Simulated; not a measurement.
# TaIn2H6: from a guess to a relaxed structure, part 2 of 3

Aim: relax a trial structure of TaIn2H6 and see where it ends.

DFT PBE, scalar-relativistic, plane waves, PAW. Earlier steps stand in the parts before.

**4. Relaxation on the finer mesh**

The end of the coarse run is made exact in the group found at a tolerance of 0.06 Å and reduced to its primitive cell.

Contents of input.yaml:

```yaml
crystal:
  lattice:
    - [0.0, 3.6451264918, 3.6451264918]
    - [3.6451264918, 0.0, 3.6451264918]
    - [3.6451264918, 3.6451264918, 0.0]
  atoms:
    - { symbol: Ta, position: [0.0, 0.0, 0.0] }
    - { symbol: In, position: [0.25, 0.25, 0.25] }
    - { symbol: In, position: [0.75, 0.75, 0.75] }
    - { symbol: H, position: [0.2570913632, 0.7429086368, 0.2570913632] }
    - { symbol: H, position: [0.2570913632, 0.7429086368, 0.7429086368] }
    - { symbol: H, position: [0.2570913632, 0.2570913632, 0.7429086368] }
    - { symbol: H, position: [0.7429086368, 0.2570913632, 0.7429086368] }
    - { symbol: H, position: [0.7429086368, 0.2570913632, 0.2570913632] }
    - { symbol: H, position: [0.7429086368, 0.7429086368, 0.2570913632] }
basis:
  ecutwfc: 420
kpoints:
  mp_grid: { grid: [10, 10, 10] }
hamiltonian:
  xc: pbe
scf:
  occupations: { method: gaussian, width: 0.1 }
output:
  forces: true
  stress: true
  eigenvalues: true
  write_density: true
  write_potential: true
  elf: true
  volumetric_format: npy
relax:
  adjacent_minimum: "off"
  f_tol: 0.01
  max_steps: 80
  cell: { stress_tol: 0.05 }
```

Started as:

```
$ dft run input.yaml --threads 1 --pin off --max-ram 2560MiB --backend cpu --events-out ev --progress --plain --runs-dir out
```

Standard output:

```text
Warning: RAYON_NUM_THREADS=1 ignored (pool sized by the plan → 1); use --threads N
Engine: dft, aarch64-unknown-linux-gnu
Pseudopotentials: kind: paw
Pseudopotential: Ta, paw, valence charge 13, recommended cutoff 420 eV (normal), Ta.paw
Pseudopotential: In, paw, valence charge 13, recommended cutoff 420 eV (normal), In.paw
Pseudopotential: H, paw, valence charge 1, recommended cutoff 420 eV (normal), H.paw
Functional definition: PBE
  parameter kappa = 0.804
  parameter beta = 0.06672455060314922
  exchange = pbe_x(kappa = kappa, mu = beta*pi^2/3)
  correlation = pbe_c(beta = beta)
Crystal: 9 atoms, lattice volume = 96.865 Å³
Basis set: ecut = 420 eV, 1917 PW (Γ), exchange–correlation on 72×72×72 points (8 copies of the dense FFT grid, shifted against one another)
Bands: 32, of which v1, the nominal top of the filled ones, is band 23 counted from 1 (22 counted from 0)
Symmetry: 48 space group operations
Space group: Fm-3m (ITA 225), of the structure as read, at distance tolerance 4.6e-5 Å
k-points: 47 of 1000
Non-local potential: Ta, projectors of the file, l = 0: 3, l = 1: 2, l = 2: 2, l = 3: 1
Non-local potential: In, projectors of the file, l = 0: 2, l = 1: 2, l = 2: 2, l = 3: 2
Non-local potential: H, projectors of the file, l = 0: 2, l = 1: 1
PAW form: soft (Blöchl's): semilocal exchange-correlation on the pseudo side does not see the compensation charge
PAW one-centre angular grid: Ta, 590 points (default); XC on 64 Gauss nodes
PAW one-centre angular grid: In, 590 points (default); XC on 64 Gauss nodes
PAW one-centre angular grid: H, 110 points (default); XC on 64 Gauss nodes
Initial density: superposition of atomic densities (neutral atoms: chi_scale 0, normalization atom), corrected by the library's trained network
Initial wavefunctions: pseudopotential atomic-orbital guess
Functional: x = pbe(κ = 0.804, μ = 0.2195149727645171), c = pbe(β = 0.06672455060314922)
SCF iter   1: F=—  HF=-21221.006086 eV  |F-HF|=—  |Δ(HF+E_count)|=         —  Δρ=4.25e-3  dr2=2.57e-2  ethr=1.77e-3  ⟨swp⟩=5.9  Hψ=6877  notcnv=0  defer=31
preconditioner: auto → Kerker (q_TF=auto, 2.401 Å⁻¹)  [metal: Δε(μ)=0.023 eV  Ē_g=13.849 eV  σ=0.100 eV  W_gap=0.13  n_scr=14 (ndim 8)  ℏωp=22.9 eV  f_vac=0.006  D(μ)=2.52/eV (n_scr^D=14)]
SCF iter   2: F=—  HF=-21221.003984 eV  |F-HF|=—  |Δ(HF+E_count)|=   2.10e-3  Δρ=2.53e-3  dr2=9.68e-3  ethr=5.71e-5  ⟨swp⟩=1.1  Hψ=1885  notcnv=0  defer=40
SCF iter   3: F=—  HF=-21221.002375 eV  |F-HF|=—  |Δ(HF+E_count)|=   1.61e-3  Δρ=5.66e-4  dr2=9.46e-4  ethr=2.15e-5  ⟨swp⟩=2.5  Hψ=2334  notcnv=0  defer=40
SCF iter   4: F=—  HF=-21221.002261 eV  |F-HF|=—  |Δ(HF+E_count)|=   1.14e-4  Δρ=2.67e-4  dr2=1.11e-4  ethr=2.10e-6  ⟨swp⟩=2.0  Hψ=1624  notcnv=0  defer=40
SCF iter   5: F=—  HF=-21221.002313 eV  |F-HF|=—  |Δ(HF+E_count)|=   5.20e-5  Δρ=9.23e-5  dr2=1.38e-5  ethr=2.46e-7  ⟨swp⟩=2.0  Hψ=1712  notcnv=0  defer=40
SCF iter   6: F=—  HF=-21221.002332 eV  |F-HF|=—  |Δ(HF+E_count)|=   1.88e-5  Δρ=3.46e-5  dr2=1.75e-6  ethr=3.07e-8  ⟨swp⟩=3.0  Hψ=2403  notcnv=0  defer=40
SCF iter   7: F=-21221.002334 eV  HF=-21221.002334 eV  |F-HF|=7.40e-8  |Δ(HF+E_count)|=   1.95e-6  Δρ=8.59e-6  dr2=7.06e-8  ethr=2.22e-10  ⟨swp⟩=11.6  Hψ=11486  notcnv=0
SCF 1 converged in 7 iterations: F = -21221.002334 eV  dr2 = 7.06e-8
relax step   1: F+E_penalty+E_count = -21221.00233407 eV  Δ(F+E_penalty+E_count) = +0.000e0 eV  max|allowed force component| = 1.031e-1 eV/Å  Δτ_max = 0.0000 Å  P = -1.454 GPa  Ω = 96.865 Å³  (7 SCF iters, dr2 threshold 1.00e-7 eV, accepted)
Crystal: 9 atoms, lattice volume = 93.039 Å³
Basis set: ecut = 420 eV, 1837 PW (Γ), exchange–correlation on 72×72×72 points (8 copies of the dense FFT grid, shifted against one another)
Initial density: handed on by an earlier stage of this run
Initial wavefunctions: those handed on with the density
iter 1 solved again at ethr=1.29e-4 eV; its pass at ethr=3.10e-3 eV (dr2=5.80e-2 eV) is discarded
SCF iter   1: F=—  HF=-21221.014539 eV  |F-HF|=—  |Δ(HF+E_count)|=         —  Δρ=4.71e-3  dr2=5.79e-2  ethr=1.29e-4  ⟨swp⟩=1.6  Hψ=8449  notcnv=0
preconditioner: auto → Kerker (q_TF=auto, 2.417 Å⁻¹)  [metal: Δε(μ)=0.014 eV  Ē_g=13.989 eV  σ=0.100 eV  W_gap=0.08  n_scr=14 (ndim 8)  ℏωp=23.4 eV  f_vac=0.004  D(μ)=2.42/eV (n_scr^D=14)]
SCF iter   2: F=—  HF=-21221.003667 eV  |F-HF|=—  |Δ(HF+E_count)|=   1.09e-2  Δρ=2.22e-3  dr2=9.72e-3  ethr=1.29e-4  ⟨swp⟩=1.3  Hψ=1522  notcnv=0
SCF iter   3: F=—  HF=-21221.001255 eV  |F-HF|=—  |Δ(HF+E_count)|=   2.41e-3  Δρ=6.39e-4  dr2=7.52e-4  ethr=2.16e-5  ⟨swp⟩=1.7  Hψ=1560  notcnv=0
SCF iter   4: F=—  HF=-21221.001207 eV  |F-HF|=—  |Δ(HF+E_count)|=   4.84e-5  Δρ=1.95e-4  dr2=6.12e-5  ethr=1.67e-6  ⟨swp⟩=2.0  Hψ=1847  notcnv=0
SCF iter   5: F=—  HF=-21221.001239 eV  |F-HF|=—  |Δ(HF+E_count)|=   3.20e-5  Δρ=5.96e-5  dr2=9.54e-6  ethr=1.36e-7  ⟨swp⟩=2.0  Hψ=1885  notcnv=0
SCF iter   6: F=-21221.001243 eV  HF=-21221.001243 eV  |F-HF|=9.93e-8  |Δ(HF+E_count)|=   3.99e-6  Δρ=2.15e-5  dr2=7.48e-7  ethr=2.00e-9  ⟨swp⟩=8.3  Hψ=10512  notcnv=0
SCF 2 converged in 6 iterations: F = -21221.001243 eV  dr2 = 7.48e-7
relax step   2: F+E_penalty+E_count = -21221.00124305 eV  Δ(F+E_penalty+E_count) = +1.091e-3 eV  max|allowed force component| = 1.228e-1 eV/Å  Δτ_max = 0.0015 Å  P = +1.991 GPa  Ω = 93.039 Å³  energy of the carried Pulay correction = +3.919e-3 eV  (6 SCF iters, dr2 threshold 9.00e-7 eV, rejected (line search))
Crystal: 9 atoms, lattice volume = 95.290 Å³
iter 1 solved again at ethr=4.57e-5 eV; its pass at ethr=3.10e-3 eV (dr2=2.06e-2 eV) is discarded
SCF iter   1: F=—  HF=-21221.016674 eV  |F-HF|=—  |Δ(HF+E_count)|=         —  Δρ=2.77e-3  dr2=2.05e-2  ethr=4.57e-5  ⟨swp⟩=1.8  Hψ=8325  notcnv=0
preconditioner: auto → Kerker (q_TF=auto, 2.408 Å⁻¹)  [metal: Δε(μ)=0.021 eV  Ē_g=13.979 eV  σ=0.100 eV  W_gap=0.12  n_scr=14 (ndim 8)  ℏωp=23.1 eV  f_vac=0.007  D(μ)=2.53/eV (n_scr^D=14)]
SCF iter   2: F=—  HF=-21221.012869 eV  |F-HF|=—  |Δ(HF+E_count)|=   3.81e-3  Δρ=1.30e-3  dr2=3.36e-3  ethr=4.55e-5  ⟨swp⟩=1.4  Hψ=1523  notcnv=0
SCF iter   3: F=—  HF=-21221.012050 eV  |F-HF|=—  |Δ(HF+E_count)|=   8.19e-4  Δρ=3.79e-4  dr2=2.72e-4  ethr=7.48e-6  ⟨swp⟩=1.6  Hψ=1550  notcnv=0
SCF iter   4: F=—  HF=-21221.012036 eV  |F-HF|=—  |Δ(HF+E_count)|=   1.41e-5  Δρ=1.15e-4  dr2=2.12e-5  ethr=6.05e-7  ⟨swp⟩=2.0  Hψ=1835  notcnv=0
SCF iter   5: F=—  HF=-21221.012046 eV  |F-HF|=—  |Δ(HF+E_count)|=   1.01e-5  Δρ=3.56e-5  dr2=3.62e-6  ethr=4.71e-8  ⟨swp⟩=2.0  Hψ=1886  notcnv=0
SCF iter   6: F=—  HF=-21221.012050 eV  |F-HF|=—  |Δ(HF+E_count)|=   3.11e-6  Δρ=1.37e-5  dr2=3.30e-7  ethr=8.04e-9  ⟨swp⟩=2.0  Hψ=1866  notcnv=0
SCF iter   7: F=—  HF=-21221.012050 eV  |F-HF|=—  |Δ(HF+E_count)|=   1.43e-7  Δρ=3.99e-6  dr2=1.48e-8  ethr=7.34e-10  ⟨swp⟩=2.0  Hψ=2329  notcnv=0
SCF iter   8: F=—  HF=-21221.012050 eV  |F-HF|=—  |Δ(HF+E_count)|=  2.91e-11  Δρ=7.63e-7  dr2=5.14e-10  ethr=3.29e-11  ⟨swp⟩=2.0  Hψ=2365  notcnv=0
SCF iter   9: F=-21221.012050 eV  HF=-21221.012050 eV  |F-HF|=2.55e-11  |Δ(HF+E_count)|=  1.38e-10  Δρ=1.30e-7  dr2=1.44e-11  ethr=1.00e-12  ⟨swp⟩=6.0  Hψ=6294  notcnv=0
the search or the solves at the SCF's close seem to have found levels that the self-consistency loop had missed (the run counts 1). By its estimate they hold under 1e-12 electrons; where the run keeps them, the occupations were computed again with them
SCF 3 converged in 9 iterations: F = -21221.012050 eV  dr2 = 1.44e-11
relax step   3: F+E_penalty+E_count = -21221.01204970 eV  Δ(F+E_penalty+E_count) = -9.716e-3 eV  max|allowed force component| = 1.079e-3 eV/Å  Δτ_max = 0.0019 Å  P = -0.057 GPa  Ω = 95.290 Å³  energy of the carried Pulay correction = +1.594e-3 eV  (9 SCF iters, accepted)
Crystal: 9 atoms, lattice volume = 95.163 Å³
iter 1 solved again at ethr=3.30e-8 eV; its pass at ethr=3.10e-3 eV (dr2=1.48e-5 eV) is discarded
SCF iter   1: F=—  HF=-21221.012194 eV  |F-HF|=—  |Δ(HF+E_count)|=         —  Δρ=1.23e-4  dr2=1.55e-5  ethr=3.30e-8  ⟨swp⟩=2.0  Hψ=6779  notcnv=0
preconditioner: auto → Kerker (q_TF=auto, 2.408 Å⁻¹)  [metal: Δε(μ)=0.022 eV  Ē_g=13.939 eV  σ=0.100 eV  W_gap=0.13  n_scr=14 (ndim 8)  ℏωp=23.2 eV  f_vac=0.006  D(μ)=2.49/eV (n_scr^D=14)]
SCF iter   2: F=—  HF=-21221.012200 eV  |F-HF|=—  |Δ(HF+E_count)|=   5.50e-6  Δρ=6.95e-5  dr2=4.35e-6  ethr=3.30e-8  ⟨swp⟩=1.0  Hψ=1504  notcnv=0
SCF iter   3: F=—  HF=-21221.012198 eV  |F-HF|=—  |Δ(HF+E_count)|=   2.29e-6  Δρ=1.26e-5  dr2=2.19e-7  ethr=9.66e-9  ⟨swp⟩=2.0  Hψ=1779  notcnv=0
SCF iter   4: F=—  HF=-21221.012198 eV  |F-HF|=—  |Δ(HF+E_count)|=   6.95e-8  Δρ=4.80e-6  dr2=2.61e-8  ethr=4.86e-10  ⟨swp⟩=2.3  Hψ=1993  notcnv=0
SCF iter   5: F=-21221.012198 eV  HF=-21221.012198 eV  |F-HF|=1.48e-9  |Δ(HF+E_count)|=   3.64e-8  Δρ=1.23e-6  dr2=3.68e-9  ethr=1.81e-11  ⟨swp⟩=7.5  Hψ=7466  notcnv=0
SCF 4 converged in 5 iterations: F = -21221.012198 eV  dr2 = 3.68e-9
relax step   4: F+E_penalty+E_count = -21221.01219766 eV  Δ(F+E_penalty+E_count) = -1.480e-4 eV  max|allowed force component| = 2.150e-3 eV/Å  Δτ_max = 0.0009 Å  P = +0.005 GPa  Ω = 95.163 Å³  energy of the carried Pulay correction = +1.724e-3 eV  (5 SCF iters, dr2 threshold 8.15e-9 eV, accepted)
Initial wavefunctions: pseudopotential atomic-orbital guess (no wavefunctions were taken with the density)
iter 1 solved again at ethr=2.34e-8 eV; its pass at ethr=3.10e-3 eV (dr2=1.05e-5 eV) is discarded
SCF iter   1: F=—  HF=-21221.010536 eV  |F-HF|=—  |Δ(HF+E_count)|=         —  Δρ=5.43e-5  dr2=3.65e-7  ethr=2.34e-8  ⟨swp⟩=3.2  Hψ=10983  notcnv=0
preconditioner: auto → Kerker (q_TF=auto, 2.408 Å⁻¹)  [metal: Δε(μ)=0.022 eV  Ē_g=13.941 eV  σ=0.100 eV  W_gap=0.12  n_scr=14 (ndim 8)  ℏωp=23.2 eV  f_vac=0.006  D(μ)=2.50/eV (n_scr^D=14)]
SCF iter   2: F=—  HF=-21221.010543 eV  |F-HF|=—  |Δ(HF+E_count)|=   7.63e-6  Δρ=2.82e-5  dr2=8.97e-8  ethr=8.11e-10  ⟨swp⟩=2.6  Hψ=2483  notcnv=0
SCF iter   3: F=—  HF=-21221.010544 eV  |F-HF|=—  |Δ(HF+E_count)|=   4.44e-7  Δρ=3.73e-6  dr2=2.75e-9  ethr=1.99e-10  ⟨swp⟩=2.6  Hψ=2314  notcnv=0
SCF iter   4: F=—  HF=-21221.010544 eV  |F-HF|=—  |Δ(HF+E_count)|=   8.61e-9  Δρ=3.91e-7  dr2=2.56e-10  ethr=6.11e-12  ⟨swp⟩=2.0  Hψ=1912  notcnv=0
SCF iter   5: F=-21221.010544 eV  HF=-21221.010544 eV  |F-HF|=8.00e-11  |Δ(HF+E_count)|=  1.96e-10  Δρ=2.10e-7  dr2=7.93e-11  ethr=1.00e-12  ⟨swp⟩=6.6  Hψ=6552  notcnv=0
SCF 5 converged in 5 iterations: F = -21221.010544 eV  dr2 = 7.93e-11
relax step   5: F+E_penalty+E_count = -21221.01054371 eV  Δ(F+E_penalty+E_count) = +1.654e-3 eV  max|allowed force component| = 2.144e-3 eV/Å  Δτ_max = 0.0000 Å  P = -0.007 GPa  Ω = 95.163 Å³  stress off target by 7.06e-3 GPa  SCF on the basis re-selected at this cell (its energy is not comparable with the rows above)  (5 SCF iters)
basis re-selected at this cell: Δ(F+E_penalty+E_count) = +1.654e-3 eV, ΔP = -0.012 GPa vs the last step (what re-selecting the basis moved, of the pressure what is left beyond the Pulay correction that the steps carried, after the strain that the cell walked since its last selection, with what the two solves' SCF thresholds leave and, on support functions, any second-order correction that the steps lacked; it is no measure of the basis error at this ecutwfc). This SCF's stress stands 7.06e-3 GPa from its target on what of the cell is left free (relax.cell.stress_tol is 5.00e-2 GPa) and its largest allowed force component is 2.14e-3 eV/Å (relax.f_tol is 1.00e-2 eV/Å): within both
SCF converged after 5 iterations
Free energy (F): -21221.010544 eV
Harris-Foulkes:  -21221.010544 eV  (|F-HF|=8.00e-11)
Internal energy: -21220.998064 eV  (E = F + TS)
E sigma→0 (E₀):  -21221.004304 eV
Entropy (-TS):   -0.012479 eV (-1.387 meV/atom)
Fermi energy:    8.959370 eV
--- Per-component energies (eV) ---
  E_band       = -284.621797
  E_kinetic    = 929.183309
  E_local      = -3275.942384  (includes V_loc(G=0)·N_el)
  E_nonlocal   = 757.222961
  E_hartree    = 1249.063477
  E_xc         = -701.855982
  E_vxc        = -470.845347  (∫ρ·V_xc dr)
  E_paw        = -16708.872927  (= ΣΔE_a)
  E_vpaw       = -722.360374  (= ΣTr[D̂ρ^β])
  E_aug_tail   = -0.006809  (compensation charges beyond the density's cutoff)
  E_ewald      = -3469.789709
  E_smearing   = -0.012479  (= −TS)
  E_closure    = 0.000000  (closes the sum)
  Σ components = -21221.010544   (vs F -21221.010544, Δ=0.00e0)
--- Forces (eV/Å), atoms counted from 1 ---
  atom   1  Ta    -0.00000000     0.00000000     0.00000000
  atom   2  In     0.00000000     0.00000000    -0.00000000
  atom   3  In    -0.00000000    -0.00000000    -0.00000000
  atom   4  H      0.00000000    -0.00214377    -0.00000000
  atom   5  H      0.00214377     0.00000000     0.00000000
  atom   6  H      0.00000000     0.00000000    -0.00214377
  atom   7  H     -0.00000000     0.00214377     0.00000000
  atom   8  H     -0.00214377    -0.00000000    -0.00000000
  atom   9  H     -0.00000000    -0.00000000     0.00214377
  max |Σ_I F_I| component: 2.30e-17 eV/Å
--- Stress (GPa, compression-positive) ---
       -0.007056      -0.000000      -0.000000
       -0.000000      -0.007056      -0.000000
       -0.000000      -0.000000      -0.007056
  P = ⅓ Tr σ = -0.0071 GPa (-0.071 kbar)
--- Band table (eV; the first three rows and the last of 47) ---
  k-point 0: bands = ["-58.4300", "-25.0105", "-25.0105", "-25.0105", "-5.3817", "-5.3817", "-5.3307", "-5.3307", "-5.3307", "-5.1927", "-5.1927", "-5.1927", "-5.1036", "-5.1036", "-0.8955", "5.3418", "5.3418", "6.8242", "6.8242", "6.8242", "7.1966", "7.1966", "7.1966", "7.5953", "11.5595", "12.4169", "12.4169", "12.4169", "13.3120", "14.4746", "14.4746", "14.4746"]
  k-point 1: bands = ["-58.4300", "-25.0107", "-25.0106", "-25.0106", "-5.3746", "-5.3746", "-5.3298", "-5.3267", "-5.3267", "-5.1953", "-5.1953", "-5.1943", "-5.1103", "-5.1103", "-0.8005", "5.2528", "5.2528", "5.9059", "6.6770", "6.6770", "7.0882", "7.4973", "7.4973", "8.5681", "10.7464", "12.3659", "12.3659", "13.1843", "13.5574", "14.4925", "14.4925", "14.7882"]
  k-point 2: bands = ["-58.4300", "-25.0112", "-25.0106", "-25.0106", "-5.3542", "-5.3542", "-5.3252", "-5.3153", "-5.3153", "-5.2029", "-5.2029", "-5.2010", "-5.1295", "-5.1295", "-0.5174", "4.7016", "5.0332", "5.0332", "6.6039", "6.6039", "6.9718", "7.9548", "7.9548", "9.3153", "10.2660", "12.2770", "12.2770", "13.8174", "14.2623", "14.4912", "14.4912", "15.8278"]
  k-point 46: bands = ["-58.4300", "-25.0120", "-25.0116", "-25.0111", "-5.3315", "-5.3157", "-5.2955", "-5.2863", "-5.2453", "-5.2432", "-5.2277", "-5.2042", "-5.1911", "-5.1552", "2.3373", "2.6969", "3.0802", "3.1679", "5.1446", "6.2471", "6.8741", "8.0163", "9.4573", "11.4912", "11.9246", "12.9578", "13.8803", "14.3812", "14.4194", "14.8449", "15.2008", "16.7364"]
--- Relaxed structure (4 steps of the walk, 3 accepted, 1 SCFs on fresh bases) ---
  F+E_penalty+E_count = -21221.01054371 eV   max|allowed force component| = 2.144e-3 eV/Å   (the final SCF, on the basis selected at the relaxed cell)
  cell:  # Å, volume = 95.1628 Å³
    - [7.643058049343385e-34, 3.623645717988315, 3.623645717988315]
    - [3.623645717988315, 1.2738430082238973e-34, 3.623645717988315]
    - [3.623645717988315, 3.623645717988315, 6.369215041119488e-34]
  atoms:
    - { symbol: Ta, position: [2.4786569476726945e-20, 8.262189825575672e-21, -1.8176817616266305e-20] }
    - { symbol: In, position: [0.25, 0.25, 0.25] }
    - { symbol: In, position: [0.75, 0.75, 0.75] }
    - { symbol: H, position: [0.2569524622946597, 0.7430475377053403, 0.2569524622946597] }
    - { symbol: H, position: [0.25695246229465973, 0.7430475377053402, 0.74304753770534] }
    - { symbol: H, position: [0.2569524622946597, 0.2569524622946597, 0.7430475377053403] }
    - { symbol: H, position: [0.7430475377053402, 0.25695246229465973, 0.74304753770534] }
    - { symbol: H, position: [0.7430475377053403, 0.2569524622946597, 0.2569524622946597] }
    - { symbol: H, position: [0.7430475377053402, 0.7430475377053402, 0.25695246229465973] }
```

Wall time 92 s (1 thread of Arm Neoverse N1, shared host); peak memory 0.45 GiB.

The steps of the relaxation:

| step | E - E(step 1) (eV/cell) | largest force component (eV/Å) | pressure (GPa) | volume (Å³) |
| --- | --- | --- | --- | --- |
| 1 | 0.0000 | 0.1031 | -1.45 | 96.87 |
| 2 | 0.0011 | 0.1228 | 1.99 | 93.04 |
| 3 | -0.0097 | 0.0011 | -0.06 | 95.29 |
| 4 | -0.0099 | 0.0022 | 0.01 | 95.16 |
| 5 | -0.0082 | 0.0021 | -0.01 | 95.16 |

Step 1 is the start. Step 5 repeats the geometry before it on a plane-wave basis chosen anew for that cell, so its energy need not be comparable with the rows above. Step 2 was tried and not accepted.

Lengths and angles in the start's conventional setting:

|  | before | after | change |
| --- | --- | --- | --- |
| a (Å) | 7.290 | 7.247 | -0.6 % |
| b (Å) | 7.290 | 7.247 | -0.6 % |
| c (Å) | 7.290 | 7.247 | -0.6 % |
| volume (Å³/atom) | 10.76 | 10.57 | -1.8 % |
| shortest distance (Å) | 1.874 | 1.862 | -0.6 % |
| space group (0.01 Å) | Fm-3m | Fm-3m | same |

Forces and stress were held to the start's 48 operations: a distortion of lower symmetry was not tested.

The maps below are laid out on this run's own conventional cell (a, b, c = 7.247, 7.247, 7.247 Å).

Density in a lattice plane of the grid's cell (edges 7.25 and 7.25 Å, at 0.000 of the third edge), which holds Ta and H.

Ten even steps from ' ' (0.01 e/Å³) to '@' (4.41 e/Å³):
```
@@@@++..  ......                  ......  ..++@@
++==..                                      ..==
....                                          ..
....                  ......                  ..
--::                  ::--::                  ::
....                  ......                  ..
                      ......                    
                    ..==++==..                  
          ......  ..++@@@@@@++..  ......        
          ::--::..::##@@**@@##::..::--::        
          ......  ..++@@@@@@++..  ......        
                    ..==++==..                  
                      ......                    
....                  ......                  ..
--::                  ::--::                  ::
....                  ......                  ..
....                                          ..
++==..                                      ..==
@@@@++..  ......                  ......  ..++@@
**@@##::..::--::                  ::--::..::##@@
```
Columns run along the first of these edges and rows up along the second, over one cell in 24 and 20 even steps from the bottom left corner. Atoms in the plane (fractional): Ta at (0.00, 0.00), Ta at (0.50, 0.50), H at (0.24, 0.50), H at (0.74, 1.00), H at (0.00, 0.26), H at (0.50, 0.76), H at (0.26, 0.00), H at (0.76, 0.50), H at (0.00, 0.74), H at (0.50, 0.24).

ELF in the same plane.

Ten even steps from ' ' (0.00) to '@' (1.00):
```
==****--==@@@@@@%%--          --%%@@@@@@==--****
**++--..--**##**--    ..::..    --**##**--..--++
----::::::--::..  ..--##%%##--..  ..::--::::::--
@@%%##==::........--%%@@@@@@%%--........::==##%%
@@@@@@++..........++@@@@@@@@@@++..........++@@@@
@@@@%%--........::==##%%@@%%##==::........--%%@@
%%##--..  ..::--::::::------::::::--::..  ..--##
::..    --**##**--..--++**++--..--**##**--    ..
      --%%@@@@@@==--****==****--==@@@@@@%%--    
      ++@@@@@@@@====##--  --##====@@@@@@@@++    
      --%%@@@@@@==--****==****--==@@@@@@%%--    
::..    --**##**--..--++**++--..--**##**--    ..
%%##--..  ..::--::::::------::::::--::..  ..--##
@@@@%%--........::==##%%@@%%##==::........--%%@@
@@@@@@++..........++@@@@@@@@@@++..........++@@@@
@@%%##==::........--%%@@@@@@%%--........::==##%%
----::::::--::..  ..--##%%##--..  ..::--::::::--
**++--..--**##**--    ..::..    --**##**--..--++
==****--==@@@@@@%%--          --%%@@@@@@==--****
  --##====@@@@@@@@++          ++@@@@@@@@====##--
```
Columns run along the first of these edges and rows up along the second, over one cell in 24 and 20 even steps from the bottom left corner. Atoms in the plane (fractional): Ta at (0.00, 0.00), Ta at (0.50, 0.50), H at (0.24, 0.50), H at (0.74, 1.00), H at (0.00, 0.26), H at (0.50, 0.76), H at (0.26, 0.00), H at (0.76, 0.50), H at (0.00, 0.74), H at (0.50, 0.24).

Both are smooth fields of the valence electrons: close to the nuclei they are not physical.

Outside the cores ELF peaks at 1.00 at H.

(Continued in part 3 of 3.)
